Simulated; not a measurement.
# SiGeC2: what a guessed cell relaxes into, part 2 of 4

The task: take a trial cell of SiGeC2 to zero force and stress.

DFT PBE, scalar-relativistic, plane waves, PAW. Earlier steps stand in the parts before.

## (3) A loose first relaxation

The input, input.yaml:

```yaml
crystal:
  lattice:
    - [1.74492724, 1.00743421, 5.6989085]
    - [-1.74492724, 1.00743421, 5.6989085]
    - [0.0, -2.01486842, 5.6989085]
  atoms:
    - { symbol: Si, position: [0.5, 0.5, 0.5] }
    - { symbol: Ge, position: [0.0, 0.0, 0.0] }
    - { symbol: C, position: [0.375, 0.375, 0.375] }
    - { symbol: C, position: [0.875, 0.875, 0.875] }
basis:
  ecutwfc: 420
kpoints:
  mp_grid: { grid: [6, 6, 6] }
hamiltonian:
  xc: pbe
scf:
  occupations: { method: gaussian, width: 0.1 }
  lower_state_search: "off"
output:
  forces: true
  stress: true
  eigenvalues: true
relax:
  adjacent_minimum: "off"
  f_tol: 0.04
  max_steps: 70
  cell: { stress_tol: 0.4 }
```

On the command line:

```bash
$ dft run input.yaml --threads 1 --pin off --max-ram 2560MiB --backend cpu --events-out ev --progress --plain --runs-dir out
```

The log of the run:

```text
Warning: RAYON_NUM_THREADS=1 ignored (pool sized by the plan → 1); use --threads N
basis.fft_grid_basis auto: the FFT boxes are laid along the combinations [[1, 0, -1], [0, 1, -1], [0, 0, 1]] of the cell's own vectors, 3.490, 3.490 and 6.045 Å long. The dense box has 24×24×45 points. Along the cell's own vectors, as sized, it would have 45×45×45, 3.52 times as many. Of the 6 symmetry operations that the crystal satisfies within crystal.symmetry.tolerance (time reversal apart; of a slab, those that keep its plane) the dense box along the cell's own vectors carries 6, and the one as laid loses 4 of those. basis.fft_grid_basis: typed keeps the cell's own vectors: state it where this run's energies or levels are differenced outside the engine with another run's, or held beside a run that keeps those vectors.
Engine: dft, x86_64-unknown-linux-gnu
Pseudopotentials: kind: paw
Pseudopotential: Si, paw, valence charge 4, recommended cutoff 420 eV (normal), Si.paw
Pseudopotential: Ge, paw, valence charge 14, recommended cutoff 420 eV (normal), Ge.paw
Pseudopotential: C, paw, valence charge 4, recommended cutoff 420 eV (normal), C.paw
Functional definition: PBE
  parameter kappa = 0.804
  parameter beta = 0.06672455060314922
  exchange = pbe_x(kappa = kappa, mu = beta*pi^2/3)
  correlation = pbe_c(beta = beta)
Crystal: 4 atoms, lattice volume = 60.109 Å³
Basis set: ecut = 420 eV, 1189 PW (Γ), FFT grids on a1−a3, a2−a3, a3, exchange–correlation on 48×48×90 points (8 copies of the dense FFT grid, shifted against one another)
Bands: 17, of which v1, the nominal top of the filled ones, is band 13 counted from 1 (12 counted from 0)
Symmetry: 6 space group operations
Space group: R3m (ITA 160), of the structure as read, at distance tolerance 3.9e-5 Å
k-points: 32 of 216 (time reversal used)
Non-local potential: Si, projectors of the file, l = 0: 2, l = 1: 2, l = 2: 2
Non-local potential: Ge, projectors of the file, l = 0: 2, l = 1: 2, l = 2: 3, l = 3: 1
Non-local potential: C, projectors of the file, l = 0: 2, l = 1: 2, l = 2: 1
PAW form: soft (Blöchl's): semilocal exchange-correlation on the pseudo side does not see the compensation charge
PAW one-centre angular grid: Si, 110 points (default); XC on 64 Gauss nodes
PAW one-centre angular grid: Ge, 590 points (default); XC on 64 Gauss nodes
PAW one-centre angular grid: C, 110 points (default); XC on 64 Gauss nodes
Initial density: superposition of atomic densities (neutral atoms: chi_scale 0, normalization atom), corrected by the library's trained network
Initial wavefunctions: pseudopotential atomic-orbital guess
Functional: x = pbe(κ = 0.804, μ = 0.2195149727645171), c = pbe(β = 0.06672455060314922)
SCF iter   1: F=—  HF=-5430.328461 eV  |F-HF|=—  |Δ(HF+E_count)|=         —  Δρ=3.60e-3  dr2=1.39e-2  ethr=1.77e-3  ⟨swp⟩=5.1  Hψ=2821  notcnv=0
preconditioner: auto → none  [insulator: Δε(μ)=1.458 eV  Ē_g=16.706 eV  σ=0.100 eV  W_gap=1.00  n_scr=16 (ndim 8)  ℏωp=24.4 eV  f_vac=0.000  D(μ)=0.00/eV (n_scr^D=0)  ε∞_Penn≈3.1]
SCF iter   2: F=—  HF=-5430.325686 eV  |F-HF|=—  |Δ(HF+E_count)|=   2.78e-3  Δρ=1.12e-3  dr2=7.17e-4  ethr=5.34e-5  ⟨swp⟩=2.3  Hψ=1202  notcnv=0
SCF iter   3: F=—  HF=-5430.325733 eV  |F-HF|=—  |Δ(HF+E_count)|=   4.75e-5  Δρ=4.34e-4  dr2=1.29e-4  ethr=2.76e-6  ⟨swp⟩=2.0  Hψ=960  notcnv=0
SCF iter   4: F=—  HF=-5430.325756 eV  |F-HF|=—  |Δ(HF+E_count)|=   2.27e-5  Δρ=1.73e-4  dr2=1.77e-5  ethr=4.94e-7  ⟨swp⟩=3.0  Hψ=960  notcnv=0
SCF iter   5: F=—  HF=-5430.325733 eV  |F-HF|=—  |Δ(HF+E_count)|=   2.27e-5  Δρ=4.14e-5  dr2=1.26e-6  ethr=6.80e-8  ⟨swp⟩=2.1  Hψ=736  notcnv=0
SCF iter   6: F=-5430.325734 eV  HF=-5430.325734 eV  |F-HF|=5.45e-8  |Δ(HF+E_count)|=   2.98e-7  Δρ=1.22e-5  dr2=6.07e-8  ethr=3.85e-10  ⟨swp⟩=3.0  Hψ=2307  notcnv=0
SCF 1 converged in 6 iterations: F = -5430.325734 eV  dr2 = 6.07e-8
relax step   1: F+E_penalty+E_count = -5430.32573379 eV  Δ(F+E_penalty+E_count) = +0.000e0 eV  max|allowed force component| = 8.460e-1 eV/Å  Δτ_max = 0.0000 Å  P = -29.183 GPa  Ω = 60.109 Å³  (6 SCF iters, dr2 threshold 1.00e-7 eV, accepted)
Crystal: 4 atoms, lattice volume = 51.779 Å³
Basis set: ecut = 420 eV, 1033 PW (Γ), FFT grids on a1−a3, a2−a3, a3, exchange–correlation on 48×48×90 points (8 copies of the dense FFT grid, shifted against one another)
Initial density: handed on by an earlier stage of this run
Initial wavefunctions: those handed on with the density
iter 1 solved again at ethr=1.80e-3 eV; its pass at ethr=3.10e-3 eV (dr2=4.68e-1 eV) is discarded
SCF iter   1: F=—  HF=-5431.816276 eV  |F-HF|=—  |Δ(HF+E_count)|=         —  Δρ=2.59e-2  dr2=4.74e-1  ethr=1.80e-3  ⟨swp⟩=1.0  Hψ=3366  notcnv=0
preconditioner: auto → none  [insulator: Δε(μ)=1.855 eV  Ē_g=17.526 eV  σ=0.100 eV  W_gap=1.00  n_scr=16 (ndim 8)  ℏωp=26.3 eV  f_vac=0.000  D(μ)=0.00/eV (n_scr^D=0)  ε∞_Penn≈3.3]
SCF iter   2: F=—  HF=-5431.687897 eV  |F-HF|=—  |Δ(HF+E_count)|=   1.28e-1  Δρ=4.99e-3  dr2=1.53e-2  ethr=1.80e-3  ⟨swp⟩=2.1  Hψ=866  notcnv=0
SCF iter   3: F=—  HF=-5431.686035 eV  |F-HF|=—  |Δ(HF+E_count)|=   1.86e-3  Δρ=1.79e-3  dr2=2.05e-3  ethr=5.89e-5  ⟨swp⟩=2.1  Hψ=776  notcnv=0
SCF iter   4: F=—  HF=-5431.686001 eV  |F-HF|=—  |Δ(HF+E_count)|=   3.36e-5  Δρ=7.06e-4  dr2=3.75e-4  ethr=7.89e-6  ⟨swp⟩=2.0  Hψ=715  notcnv=0
SCF iter   5: F=—  HF=-5431.686009 eV  |F-HF|=—  |Δ(HF+E_count)|=   7.62e-6  Δρ=1.16e-4  dr2=3.74e-6  ethr=1.44e-6  ⟨swp⟩=2.0  Hψ=705  notcnv=0
SCF iter   6: F=-5431.686013 eV  HF=-5431.686013 eV  |F-HF|=1.44e-7  |Δ(HF+E_count)|=   4.53e-6  Δρ=3.03e-5  dr2=2.99e-7  ethr=1.54e-9  ⟨swp⟩=7.1  Hψ=2975  notcnv=0
SCF 2 converged in 6 iterations: F = -5431.686013 eV  dr2 = 2.99e-7
relax step   2: F+E_penalty+E_count = -5431.68601332 eV  Δ(F+E_penalty+E_count) = -1.360e0 eV  max|allowed force component| = 4.685e-1 eV/Å  Δτ_max = 0.0376 Å  P = -19.074 GPa  Ω = 51.779 Å³  energy of the carried Pulay correction = +9.618e-3 eV  (6 SCF iters, dr2 threshold 4.00e-7 eV, accepted)
Crystal: 4 atoms, lattice volume = 44.292 Å³
Basis set: ecut = 420 eV, 845 PW (Γ), FFT grids on a1−a3, a2−a3, a3, exchange–correlation on 48×48×90 points (8 copies of the dense FFT grid, shifted against one another)
iter 1 solved again at ethr=2.58e-3 eV; its pass at ethr=3.10e-3 eV (dr2=6.71e-1 eV) is discarded
SCF iter   1: F=—  HF=-5432.297481 eV  |F-HF|=—  |Δ(HF+E_count)|=         —  Δρ=3.43e-2  dr2=6.76e-1  ethr=2.58e-3  ⟨swp⟩=1.0  Hψ=3292  notcnv=0
preconditioner: auto → none  [insulator: Δε(μ)=1.904 eV  Ē_g=18.510 eV  σ=0.100 eV  W_gap=1.00  n_scr=16 (ndim 8)  ℏωp=28.5 eV  f_vac=0.000  D(μ)=0.00/eV (n_scr^D=0)  ε∞_Penn≈3.4]
SCF iter   2: F=—  HF=-5432.116270 eV  |F-HF|=—  |Δ(HF+E_count)|=   1.81e-1  Δρ=1.08e-2  dr2=7.46e-2  ethr=2.58e-3  ⟨swp⟩=2.3  Hψ=924  notcnv=0
SCF iter   3: F=—  HF=-5432.095699 eV  |F-HF|=—  |Δ(HF+E_count)|=   2.06e-2  Δρ=3.59e-3  dr2=5.39e-3  ethr=2.87e-4  ⟨swp⟩=2.5  Hψ=1122  notcnv=0
SCF iter   4: F=—  HF=-5432.095362 eV  |F-HF|=—  |Δ(HF+E_count)|=   3.38e-4  Δρ=1.45e-3  dr2=1.29e-3  ethr=2.07e-5  ⟨swp⟩=2.1  Hψ=742  notcnv=0
SCF iter   5: F=—  HF=-5432.095309 eV  |F-HF|=—  |Δ(HF+E_count)|=   5.30e-5  Δρ=3.85e-4  dr2=5.45e-5  ethr=4.98e-6  ⟨swp⟩=2.0  Hψ=734  notcnv=0
SCF iter   6: F=—  HF=-5432.095325 eV  |F-HF|=—  |Δ(HF+E_count)|=   1.59e-5  Δρ=1.58e-4  dr2=7.21e-6  ethr=2.10e-7  ⟨swp⟩=2.1  Hψ=771  notcnv=0
SCF iter   7: F=—  HF=-5432.095328 eV  |F-HF|=—  |Δ(HF+E_count)|=   3.38e-6  Δρ=5.60e-5  dr2=7.50e-7  ethr=2.77e-8  ⟨swp⟩=2.0  Hψ=777  notcnv=0
SCF iter   8: F=-5432.095329 eV  HF=-5432.095329 eV  |F-HF|=4.68e-8  |Δ(HF+E_count)|=   7.79e-7  Δρ=1.23e-5  dr2=2.68e-8  ethr=1.54e-9  ⟨swp⟩=5.0  Hψ=2380  notcnv=0
SCF 3 converged in 8 iterations: F = -5432.095329 eV  dr2 = 2.68e-8
relax step   3: F+E_penalty+E_count = -5432.09532906 eV  Δ(F+E_penalty+E_count) = -4.093e-1 eV  max|allowed force component| = 1.018e0 eV/Å  Δτ_max = 0.0381 Å  P = +5.516 GPa  Ω = 44.292 Å³  energy of the carried Pulay correction = +1.958e-2 eV  (8 SCF iters, dr2 threshold 4.00e-7 eV, accepted)
Crystal: 4 atoms, lattice volume = 45.504 Å³
Basis set: ecut = 420 eV, 893 PW (Γ), FFT grids on a1−a3, a2−a3, a3, exchange–correlation on 48×48×90 points (8 copies of the dense FFT grid, shifted against one another)
iter 1 solved again at ethr=1.71e-4 eV; its pass at ethr=3.10e-3 eV (dr2=4.46e-2 eV) is discarded
SCF iter   1: F=—  HF=-5432.145773 eV  |F-HF|=—  |Δ(HF+E_count)|=         —  Δρ=8.48e-3  dr2=4.47e-2  ethr=1.71e-4  ⟨swp⟩=1.0  Hψ=3492  notcnv=0
preconditioner: auto → none  [insulator: Δε(μ)=1.374 eV  Ē_g=18.417 eV  σ=0.100 eV  W_gap=1.00  n_scr=16 (ndim 8)  ℏωp=28.1 eV  f_vac=0.000  D(μ)=0.00/eV (n_scr^D=0)  ε∞_Penn≈3.3]
SCF iter   2: F=—  HF=-5432.135247 eV  |F-HF|=—  |Δ(HF+E_count)|=   1.05e-2  Δρ=3.08e-3  dr2=9.29e-3  ethr=1.71e-4  ⟨swp⟩=2.0  Hψ=892  notcnv=0
SCF iter   3: F=—  HF=-5432.132847 eV  |F-HF|=—  |Δ(HF+E_count)|=   2.40e-3  Δρ=1.50e-3  dr2=6.92e-4  ethr=3.57e-5  ⟨swp⟩=2.2  Hψ=773  notcnv=0
SCF iter   4: F=—  HF=-5432.132779 eV  |F-HF|=—  |Δ(HF+E_count)|=   6.82e-5  Δρ=5.15e-4  dr2=1.11e-4  ethr=2.66e-6  ⟨swp⟩=2.1  Hψ=726  notcnv=0
SCF iter   5: F=—  HF=-5432.132771 eV  |F-HF|=—  |Δ(HF+E_count)|=   8.06e-6  Δρ=1.62e-4  dr2=7.09e-6  ethr=4.27e-7  ⟨swp⟩=2.0  Hψ=741  notcnv=0
SCF iter   6: F=—  HF=-5432.132773 eV  |F-HF|=—  |Δ(HF+E_count)|=   2.44e-6  Δρ=5.53e-5  dr2=7.23e-7  ethr=2.73e-8  ⟨swp⟩=2.2  Hψ=766  notcnv=0
SCF iter   7: F=-5432.132774 eV  HF=-5432.132773 eV  |F-HF|=4.09e-8  |Δ(HF+E_count)|=   3.47e-7  Δρ=1.68e-5  dr2=6.09e-8  ethr=1.54e-9  ⟨swp⟩=5.6  Hψ=2414  notcnv=0
SCF 4 converged in 7 iterations: F = -5432.132774 eV  dr2 = 6.09e-8
relax step   4: F+E_penalty+E_count = -5432.13277353 eV  Δ(F+E_penalty+E_count) = -3.744e-2 eV  max|allowed force component| = 1.210e-1 eV/Å  Δτ_max = 0.0286 Å  P = -0.344 GPa  Ω = 45.504 Å³  energy of the carried Pulay correction = +1.787e-2 eV  (7 SCF iters, dr2 threshold 4.00e-7 eV, accepted)
Crystal: 4 atoms, lattice volume = 45.463 Å³
iter 1 solved again at ethr=6.82e-6 eV; its pass at ethr=3.10e-3 eV (dr2=1.77e-3 eV) is discarded
SCF iter   1: F=—  HF=-5432.133509 eV  |F-HF|=—  |Δ(HF+E_count)|=         —  Δρ=1.63e-3  dr2=1.89e-3  ethr=6.82e-6  ⟨swp⟩=1.2  Hψ=2688  notcnv=0
preconditioner: auto → none  [insulator: Δε(μ)=1.446 eV  Ē_g=18.362 eV  σ=0.100 eV  W_gap=1.00  n_scr=16 (ndim 8)  ℏωp=28.1 eV  f_vac=0.000  D(μ)=0.00/eV (n_scr^D=0)  ε∞_Penn≈3.3]
SCF iter   2: F=—  HF=-5432.133140 eV  |F-HF|=—  |Δ(HF+E_count)|=   3.69e-4  Δρ=6.82e-4  dr2=6.45e-4  ethr=6.82e-6  ⟨swp⟩=2.0  Hψ=725  notcnv=0
SCF iter   3: F=—  HF=-5432.132978 eV  |F-HF|=—  |Δ(HF+E_count)|=   1.62e-4  Δρ=3.78e-4  dr2=3.23e-5  ethr=2.48e-6  ⟨swp⟩=2.0  Hψ=704  notcnv=0
SCF iter   4: F=—  HF=-5432.132972 eV  |F-HF|=—  |Δ(HF+E_count)|=   5.79e-6  Δρ=1.10e-4  dr2=5.58e-6  ethr=1.24e-7  ⟨swp⟩=2.1  Hψ=799  notcnv=0
SCF iter   5: F=-5432.132971 eV  HF=-5432.132971 eV  |F-HF|=8.19e-8  |Δ(HF+E_count)|=   1.15e-6  Δρ=3.49e-5  dr2=1.84e-7  ethr=1.54e-9  ⟨swp⟩=3.0  Hψ=2240  notcnv=0
the search or the solves at the SCF's close seem to have found levels that the self-consistency loop had missed (the run counts 1). By its estimate they hold under 1e-12 electrons; where the run keeps them, the occupations were computed again with them
SCF 5 converged in 5 iterations: F = -5432.132971 eV  dr2 = 1.84e-7
relax step   5: F+E_penalty+E_count = -5432.13297081 eV  Δ(F+E_penalty+E_count) = -1.973e-4 eV  max|allowed force component| = 1.246e-1 eV/Å  Δτ_max = 0.0108 Å  P = -0.124 GPa  Ω = 45.463 Å³  energy of the carried Pulay correction = +1.793e-2 eV  (5 SCF iters, dr2 threshold 4.00e-7 eV, accepted)
Crystal: 4 atoms, lattice volume = 45.435 Å³
iter 1 solved again at ethr=1.55e-6 eV; its pass at ethr=3.10e-3 eV (dr2=4.02e-4 eV) is discarded
SCF iter   1: F=—  HF=-5432.133717 eV  |F-HF|=—  |Δ(HF+E_count)|=         —  Δρ=7.97e-4  dr2=4.21e-4  ethr=1.55e-6  ⟨swp⟩=1.5  Hψ=2648  notcnv=0
preconditioner: auto → none  [insulator: Δε(μ)=1.454 eV  Ē_g=18.380 eV  σ=0.100 eV  W_gap=1.00  n_scr=16 (ndim 8)  ℏωp=28.1 eV  f_vac=0.000  D(μ)=0.00/eV (n_scr^D=0)  ε∞_Penn≈3.3]
SCF iter   2: F=—  HF=-5432.133623 eV  |F-HF|=—  |Δ(HF+E_count)|=   9.34e-5  Δρ=3.28e-4  dr2=1.20e-4  ethr=1.55e-6  ⟨swp⟩=2.0  Hψ=731  notcnv=0
SCF iter   3: F=—  HF=-5432.133593 eV  |F-HF|=—  |Δ(HF+E_count)|=   2.99e-5  Δρ=1.73e-4  dr2=7.01e-6  ethr=4.63e-7  ⟨swp⟩=2.0  Hψ=704  notcnv=0
SCF iter   4: F=—  HF=-5432.133593 eV  |F-HF|=—  |Δ(HF+E_count)|=   7.05e-7  Δρ=5.87e-5  dr2=1.07e-6  ethr=2.70e-8  ⟨swp⟩=2.3  Hψ=796  notcnv=0
SCF iter   5: F=-5432.133593 eV  HF=-5432.133593 eV  |F-HF|=1.27e-8  |Δ(HF+E_count)|=   1.20e-7  Δρ=1.72e-5  dr2=5.06e-8  ethr=1.54e-9  ⟨swp⟩=5.9  Hψ=2428  notcnv=0
SCF 6 converged in 5 iterations: F = -5432.133593 eV  dr2 = 5.06e-8
relax step   6: F+E_penalty+E_count = -5432.13359256 eV  Δ(F+E_penalty+E_count) = -6.218e-4 eV  max|allowed force component| = 8.671e-3 eV/Å  Δτ_max = 0.0053 Å  P = -0.018 GPa  Ω = 45.435 Å³  energy of the carried Pulay correction = +1.797e-2 eV  (5 SCF iters, dr2 threshold 4.00e-7 eV, accepted)
Basis set: ecut = 420 eV, 893 PW (Γ), FFT grids on a1−a3, a2−a3, a3, exchange–correlation on 48×48×80 points (8 copies of the dense FFT grid, shifted against one another)
Initial wavefunctions: pseudopotential atomic-orbital guess (no wavefunctions were taken with the density)
iter 1 solved again at ethr=2.93e-7 eV; its pass at ethr=3.10e-3 eV (dr2=7.62e-5 eV) is discarded
SCF iter   1: F=—  HF=-5432.126821 eV  |F-HF|=—  |Δ(HF+E_count)|=         —  Δρ=4.83e-4  dr2=1.53e-5  ethr=2.93e-7  ⟨swp⟩=2.4  Hψ=4095  notcnv=0
preconditioner: auto → none  [insulator: Δε(μ)=1.453 eV  Ē_g=18.379 eV  σ=0.100 eV  W_gap=1.00  n_scr=16 (ndim 8)  ℏωp=28.1 eV  f_vac=0.000  D(μ)=0.00/eV (n_scr^D=0)  ε∞_Penn≈3.3]
SCF iter   2: F=—  HF=-5432.126826 eV  |F-HF|=—  |Δ(HF+E_count)|=   4.63e-6  Δρ=2.52e-4  dr2=5.27e-6  ethr=5.87e-8  ⟨swp⟩=2.0  Hψ=960  notcnv=0
SCF iter   3: F=—  HF=-5432.126837 eV  |F-HF|=—  |Δ(HF+E_count)|=   1.14e-5  Δρ=8.03e-5  dr2=1.25e-6  ethr=2.03e-8  ⟨swp⟩=3.0  Hψ=960  notcnv=0
SCF iter   4: F=—  HF=-5432.126838 eV  |F-HF|=—  |Δ(HF+E_count)|=   1.20e-6  Δρ=1.36e-5  dr2=1.03e-7  ethr=4.82e-9  ⟨swp⟩=2.0  Hψ=960  notcnv=0
SCF iter   5: F=—  HF=-5432.126838 eV  |F-HF|=—  |Δ(HF+E_count)|=   2.57e-9  Δρ=5.65e-6  dr2=6.89e-9  ethr=3.95e-10  ⟨swp⟩=2.0  Hψ=708  notcnv=0
SCF iter   6: F=-5432.126838 eV  HF=-5432.126838 eV  |F-HF|=1.21e-10  |Δ(HF+E_count)|=   3.83e-9  Δρ=1.81e-6  dr2=8.48e-10  ethr=9.85e-12  ⟨swp⟩=4.8  Hψ=1810  notcnv=0
SCF 7 converged in 6 iterations: F = -5432.126838 eV  dr2 = 8.48e-10
relax step   7: F+E_penalty+E_count = -5432.12683821 eV  Δ(F+E_penalty+E_count) = +6.754e-3 eV  max|allowed force component| = 8.686e-3 eV/Å  Δτ_max = 0.0000 Å  P = -0.219 GPa  Ω = 45.435 Å³  stress off target by 2.88e-1 GPa  SCF on the basis re-selected at this cell (its energy is not comparable with the rows above)  (6 SCF iters)
basis re-selected at this cell: Δ(F+E_penalty+E_count) = +6.754e-3 eV, ΔP = -0.200 GPa vs the last step (what re-selecting the basis moved, of the pressure what is left beyond the Pulay correction that the steps carried, after the strain that the cell walked since its last selection, with what the two solves' SCF thresholds leave and, on support functions, any second-order correction that the steps lacked; it is no measure of the basis error at this ecutwfc). The dense FFT grid was sized anew with the basis: this SCF ran on 24×24×40 points, the steps before it on 24×24×45, so part of this shift can come from that change (see relax.cell in the input reference). This SCF's stress stands 2.88e-1 GPa from its target on what of the cell is left free (relax.cell.stress_tol is 4.00e-1 GPa) and its largest allowed force component is 8.69e-3 eV/Å (relax.f_tol is 4.00e-2 eV/Å): within both
SCF converged after 6 iterations
Free energy (F): -5432.126838 eV
Harris-Foulkes:  -5432.126838 eV  (|F-HF|=1.21e-10)
Internal energy: -5432.126838 eV  (E = F + TS)
E sigma→0 (E₀):  -5432.126838 eV
Fermi energy:    10.962135 eV
--- Per-component energies (eV) ---
  E_band       = -70.949171
  E_kinetic    = 335.102612
  E_local      = -2743.068844  (includes V_loc(G=0)·N_el)
  E_nonlocal   = 499.704557
  E_hartree    = 1201.779870
  E_xc         = -228.774723
  E_vxc        = -233.278971  (∫ρ·V_xc dr)
  E_paw        = -2733.524399  (= ΣΔE_a)
  E_vpaw       = -332.968200  (= ΣTr[D̂ρ^β])
  E_aug_tail   = 0.000143  (compensation charges beyond the density's cutoff)
  E_ewald      = -1763.346054
  E_smearing   = -0.000000  (= −TS)
  E_closure    = -0.000000  (closes the sum)
  Σ components = -5432.126838   (vs F -5432.126838, Δ=0.00e0)
--- Forces (eV/Å), atoms counted from 1 ---
  atom   1  Si    -0.00000000     0.00000000     0.00036808
  atom   2  Ge     0.00000000     0.00000000    -0.00868730
  atom   3  C      0.00000000    -0.00000000     0.00641887
  atom   4  C      0.00000000    -0.00000000     0.00189530
  max |Σ_I F_I| component: 5.04e-6 eV/Å
--- Stress (GPa, compression-positive) ---
       -0.287585       0.000000       0.000000
        0.000000      -0.287585       0.000000
        0.000000      -0.000000      -0.080446
  P = ⅓ Tr σ = -0.2185 GPa (-2.185 kbar)
--- Band table (eV; the first three rows and the last of 32) ---
  k-point 0: bands = ["-13.7732", "-13.7537", "-13.7537", "-13.6744", "-13.6744", "-5.2071", "-1.7426", "1.5530", "8.8793", "8.8793", "10.1193", "10.2367", "10.2367", "14.2535", "14.8251", "16.7118", "16.7118"]
  k-point 1: bands = ["-13.7731", "-13.7488", "-13.7394", "-13.6817", "-13.6733", "-4.7300", "-1.4204", "2.0133", "6.8686", "8.2375", "8.4341", "9.4987", "9.6577", "14.8817", "15.5232", "15.9750", "17.1233"]
  k-point 2: bands = ["-13.7876", "-13.7287", "-13.7180", "-13.6926", "-13.6636", "-3.3450", "-0.6711", "2.6673", "4.6066", "5.2277", "7.7867", "8.1734", "8.3579", "13.7744", "14.7527", "16.5473", "18.3044"]
  k-point 31: bands = ["-13.7722", "-13.7537", "-13.7537", "-13.6743", "-13.6743", "-4.2538", "-3.8282", "5.4639", "6.0009", "9.1722", "9.1722", "9.7485", "9.7485", "14.8937", "14.9812", "17.2444", "17.2444"]
--- Relaxed structure (6 steps of the walk, 6 accepted, 1 SCFs on fresh bases) ---
  F+E_penalty+E_count = -5432.12683821 eV   max|allowed force component| = 8.686e-3 eV/Å   (the final SCF, on the basis selected at the relaxed cell)
  cell:  # Å, volume = 45.4346 Å³
    - [1.5896577627176642, 0.9177893372244214, 5.190252329121775]
    - [-1.5896577627176642, 0.9177893372244214, 5.190252329121775]
    - [-1.8905990808678644e-33, -1.8355786744488434, 5.190252329121775]
  atoms:
    - { symbol: Si, position: [0.4995926721560537, 0.4995926721560537, 0.49959267215605363] }
    - { symbol: Ge, position: [0.0004203168696576992, 0.0004203168696576992, 0.00042031686965769916] }
    - { symbol: C, position: [0.3785303648919101, 0.3785303648919101, 0.3785303648919101] }
    - { symbol: C, position: [0.8714566460823784, 0.8714566460823784, 0.8714566460823784] }
```

It took 54 s on 1 thread of Intel Xeon at 2.50GHz (Skylake/Cascade Lake), shared host; peak memory 0.39 GiB.

Relaxation path:

| step | E - E(step 1) (eV/cell) | largest force component (eV/Å) | pressure (GPa) | volume (Å³) |
| --- | --- | --- | --- | --- |
| 1 | 0.0000 | 0.8460 | -29.18 | 60.11 |
| 2 | -1.3603 | 0.4685 | -19.07 | 51.78 |
| 3 | -1.7696 | 1.0178 | 5.52 | 44.29 |
| 4 | -1.8070 | 0.1210 | -0.34 | 45.50 |
| 5 | -1.8072 | 0.1246 | -0.12 | 45.46 |
| 6 | -1.8079 | 0.0087 | -0.02 | 45.43 |
| 7 | -1.8011 | 0.0087 | -0.22 | 45.43 |

Step 1 is the start. Step 7 repeats the geometry before it on a plane-wave basis chosen anew for that cell, so its energy need not be comparable with the rows above.

Lengths and angles in the start's conventional setting:

|  | before | after | change |
| --- | --- | --- | --- |
| a (Å) | 3.490 | 3.179 | -8.9 % |
| b (Å) | 3.490 | 3.179 | -8.9 % |
| c (Å) | 17.097 | 15.571 | -8.9 % |
| volume (Å³/atom) | 15.03 | 11.36 | -24.4 % |
| shortest distance (Å) | 2.137 | 1.885 | -11.8 % |
| space group (0.01 Å) | R3m | R3m | same |

The run keeps the 6 symmetry operations of the start, so it could not have lowered the symmetry.

(Part 2 of 4 ends here.)
